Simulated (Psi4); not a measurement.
# M06-L/def2-TZVP (core potential) run of InHF2 (SMILES [F][InH][F])

What is the energy change on altering one bond length of InHF2 at M06-L/def2-TZVP (core potential)? 

Program for the calculation: Psi4 1.11.

2 further runs of the same task are left out: 2 set aside as unsound or not needed. Runs told in other sessions of the task aren't counted.

### 1 Starting point

InHF2: 4 atoms, total charge 0, spin state singlet. As SMILES, `[F][InH][F]`. The coordinates come from a PBE0-D4/def2-TZVP relaxation.

Bond lengths: F1–In2 1.935 Å, In2–F3 1.935 Å, In2–H4 1.681 Å. Angles: F1–In2–F3 106.8°, F1–In2–H4 126.6°, F3–In2–H4 126.6°.

### 2 Energy and forces at M06-L/def2-TZVP (core potential)

File input.dat:

```
memory 2200 mb

molecule {
  0 1
  F     -1.694300    -0.668800     0.241700
  In     0.043800     0.113800    -0.088400
  F      1.340800    -1.004700     0.811200
  H      0.365400     1.499400    -0.984800
  symmetry c1
}

set {
  basis                def2-TZVP
  puream               true
  e_convergence        1e-09
  d_convergence        1e-08
  scf_type             pk
  dft_radial_points    99
  dft_spherical_points 590
}

result, w = gradient("m06-l", return_wfn=True)
oeprop(w, "DIPOLE", "MULLIKEN_CHARGES", "MAYER_INDICES")
```

Command:

```sh
psi4 -i input.dat -o output.dat -n 1
```

output.dat:

```text
[...]
    !!!  WARNING: ECP capability is in beta. Please check occupations closely.  !!!
[...]
  Running in c1 symmetry.
[...]
  Nuclear repulsion =  126.753633381027427
[...]
  Multiplicity = 1
[...]
  Nalpha       = 20
  Nbeta        = 20
[...]
    Number of basis functions: 118
[...]
   @RKS iter   1:  -390.42227734233308   -1.08638e+00   7.43716e-03 ADIIS/DIIS
[...]
   @RKS iter  12:  -390.67195960628089   -1.43245e-11   9.82078e-09 DIIS
[...]
    Orbital Energies [Eh]
    ---------------------
    Doubly Occupied:
       1A    -24.439212     2A    -24.439204     3A     -4.617469
       4A     -3.044695     5A     -3.029651     6A     -3.028431
       7A     -1.093670     8A     -1.092477     9A     -0.752917
      10A     -0.748171    11A     -0.747139    12A     -0.741735
      13A     -0.732811    14A     -0.427210    15A     -0.354544
      16A     -0.349566    17A     -0.335322    18A     -0.323865
      19A     -0.318538    20A     -0.311905
[...]
  @RKS Final Energy:  -390.67195960628089
   => Energetics <=
    Nuclear Repulsion Energy =            126.7536333810274272
    One-Electron Energy =                -868.3737004506394896
    Two-Electron Energy =                 389.2173846429965351
    DFT Exchange-Correlation Energy =     -38.2692771796653517
    Empirical Dispersion Energy =           0.0000000000000000
    VV10 Nonlocal Energy =                  0.0000000000000000
    Total Energy =                       -390.6719596062808932
[...]
  -Total Gradient:
     Atom            X                  Y                   Z
    ------   -----------------  -----------------  -----------------
       1        0.005917236387     0.002965945948    -0.001328037641
       2       -0.001086542726    -0.004639135330     0.003003267976
       3       -0.004271458975     0.004088657897    -0.003236532606
       4       -0.000677337823    -0.002921264855     0.001888337803
[...]
 Multipole Moments:
 ------------------------------------------------------------------------------------
     Multipole            Electronic (a.u.)      Nuclear  (a.u.)        Total (a.u.)
 ------------------------------------------------------------------------------------
 L = 1.  Multiply by 2.5417464519 to convert [e a0] to [Debye]
 Dipole X            :          3.1935989           -2.9377079            0.2558910
 Dipole Y            :         13.7650935          -12.6618980            1.1031955
 Dipole Z            :         -8.9035026            8.1899711           -0.7135315
 Magnitude           :                                                    1.3385245
[...]
  Mulliken Charges: (a.u.)
   Center  Symbol    Alpha    Beta     Spin     Total
       1     F     4.75319  4.75319  0.00000 -0.50638
       2    IN     9.96194  9.96194  0.00000  1.07611
       3     F     4.75319  4.75319  0.00000 -0.50639
       4     H     0.53167  0.53167  0.00000 -0.06335
   Total alpha = 20.00000, Total beta = 20.00000, Total charge =  0.00000
  Mayer Bond Indices:
[...]
```

Wall time 53 s (1 thread of AMD EPYC 7R43 (Zen 3), shared host); peak memory 0.69 GiB.

### 3 The distorted shape, same level

File input.inp:

```
memory 2200 MB

molecule molecule1 {
  F     -3.50563660    -2.57307566     1.30373717
  In    -0.22110363    -1.09417599     0.67993858
  F      2.22987116    -3.20783466     2.37993620
  H      0.69050593     2.83345535    -1.86100229
  units bohr
  symmetry c1
  no_reorient
  no_com
}

set {
  basis def2-TZVP
  puream true
  e_convergence 1e-09
  d_convergence 1e-08
  scf_type pk
  dft_radial_points 99
  dft_spherical_points 590
}

result, w = gradient('m06-l', return_wfn=True)
print_variables()
```

Command:

```sh
psi4 input.inp input.out -n 1
```

input.out:

```text
[...]
    !!!  WARNING: ECP capability is in beta. Please check occupations closely.  !!!
[...]
  Running in c1 symmetry.
[...]
  Nuclear repulsion =  123.990780002799269
[...]
  Multiplicity = 1
[...]
  Nalpha       = 20
  Nbeta        = 20
[...]
    Number of basis functions: 118
[...]
   @RKS iter   1:  -390.15034947116487   -8.40300e-01   8.42194e-03 ADIIS/DIIS
[...]
   @RKS iter  14:  -390.60835245516023   -4.43379e-12   8.60472e-09 DIIS
[...]
    Orbital Energies [Eh]
    ---------------------
    Doubly Occupied:
       1A    -24.455493     2A    -24.455487     3A     -4.630552
       4A     -3.056320     5A     -3.042997     6A     -3.042613
       7A     -1.107648     8A     -1.106520     9A     -0.761386
      10A     -0.760259    11A     -0.759412    12A     -0.750503
      13A     -0.745916    14A     -0.423896    15A     -0.363429
      16A     -0.348264    17A     -0.344807    18A     -0.337116
      19A     -0.331897    20A     -0.289415
[...]
  @RKS Final Energy:  -390.60835245516023
   => Energetics <=
    Nuclear Repulsion Energy =            123.9907800027992693
    One-Electron Energy =                -862.4174262733731666
    Two-Electron Energy =                 385.9817543557037425
    DFT Exchange-Correlation Energy =     -38.1634605402901173
    Empirical Dispersion Energy =           0.0000000000000000
    VV10 Nonlocal Energy =                  0.0000000000000000
    Total Energy =                       -390.6083524551602295
[...]
 Multipole Moments:
 ------------------------------------------------------------------------------------
     Multipole            Electronic (a.u.)      Nuclear  (a.u.)        Total (a.u.)
 ------------------------------------------------------------------------------------
 L = 1.  Multiply by 2.5417464519 to convert [e a0] to [Debye]
 Dipole X            :         15.6158905          -15.4345593            0.1813312
 Dipole Y            :         72.9543096          -72.1724333            0.7818763
 Dipole Z            :        -46.0764450           45.5707682           -0.5056768
 Magnitude           :                                                    0.9486414
[...]
  -Total Gradient:
     Atom            X                  Y                   Z
    ------   -----------------  -----------------  -----------------
       1        0.007348914330     0.000514319494     0.000484576291
       2       -0.009858880356    -0.042432043429     0.027451481767
       3       -0.006740289091     0.002068372005    -0.002155576242
       4        0.009162689860     0.039475184872    -0.025538649644
[...]
```

Wall time 53 s (1 thread of AMD EPYC 7R43 (Zen 3), shared host); peak memory 0.69 GiB.

### 4 What came out

Level: M06-L/def2-TZVP (core potential).

```
                                                          quantity          value
                                         first shape: total energy  -390.67196 Eh
                                        first shape: dipole moment         3.40 D
                                          first shape: HOMO energy       -8.49 eV
                                          first shape: LUMO energy       -2.38 eV
                                        first shape: HOMO–LUMO gap        6.11 eV
                             first shape: largest force on an atom     0.347 eV/Å
                                     distorted shape: total energy  -390.60835 Eh
                                    distorted shape: dipole moment         2.41 D
                                      distorted shape: HOMO energy       -7.88 eV
                                      distorted shape: LUMO energy       -4.64 eV
                                    distorted shape: HOMO–LUMO gap        3.24 eV
                         distorted shape: largest force on an atom     2.648 eV/Å
energy change with the In2–H4 bond stretched from 1.681 to 2.522 Å       1.731 eV
```

With the In2–H4 bond stretched from 1.681 to 2.522 Å the energy rises by 1.73 eV (40 kcal/mol). The first shape isn't relaxed at this level, so the change isn't measured from a minimum. The largest force (first shape) is 0.35 eV/Å: the shape isn't a stationary point for this species at this level. Mulliken charges (first shape) run from -0.51 on F3 to +1.08 on In2.
